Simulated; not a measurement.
## CF3NOSn, SMILES O=C=[N][Sn]([F])([F])[F]: a single point from an input written key by key, step by step

Computed with an electronic-structure code, Python API.

Notebook, run cell by cell (the value of a cell's last expression is shown):

**Cell 1**
```python
import dft as az
```

**Cell 2**
```python
deck = {
    'crystal': {
        'periodic': [False, False, False],
        'atoms': [
            {'symbol': 'O', 'position_ang': [0.6886, 2.5254, 1.3431]},
            {'symbol': 'C', 'position_ang': [0.2598, 1.8556, 0.3909]},
            {'symbol': 'N', 'position_ang': [-0.1556, 1.1295, -0.5858]},
            {'symbol': 'Sn', 'position_ang': [-0.1182, -0.9073, -0.3507]},
            {'symbol': 'F', 'position_ang': [-1.4036, -1.3756, 1.0843]},
            {'symbol': 'F', 'position_ang': [1.5853, -1.5681, 0.0648]},
            {'symbol': 'F', 'position_ang': [-0.7951, -1.7275, -1.9922]},
        ],
    },
    'basis': {'gaussian': {'orbitals': 'def2-SVP'}},
    'hamiltonian': {'xc': 'pbe'},
}
session = az.Session.from_dict(deck)
r = session.plan(threads=1).execute().report
```

**Cell 3**
```python
print(f'E = {r["free_energy_ev"]:.6f} eV = {r["free_energy_ev"] / 27.211386246:.7f} Ha')
print('converged:', r['converged'], ' doubts:', r['published_state_doubts'] or 'none')
symbols = ['O', 'C', 'N', 'Sn', 'F', 'F', 'F']
```
Output:
```text
E = -18535.312286 eV = -681.1601628 Ha
converged: True  doubts: none
```

Notes:
- Total energies depend on the basis set; only differences at equal settings carry meaning.
- The geometry is a force-field or estimated start, not a minimum of this method, and the basis set is short of its limit.
- def2 sets replace the cores of elements past krypton by effective core potentials.
- Run time: 2.5 s on 1 thread of Arm Neoverse V2, on a shared host, peak memory 0.19 GiB.
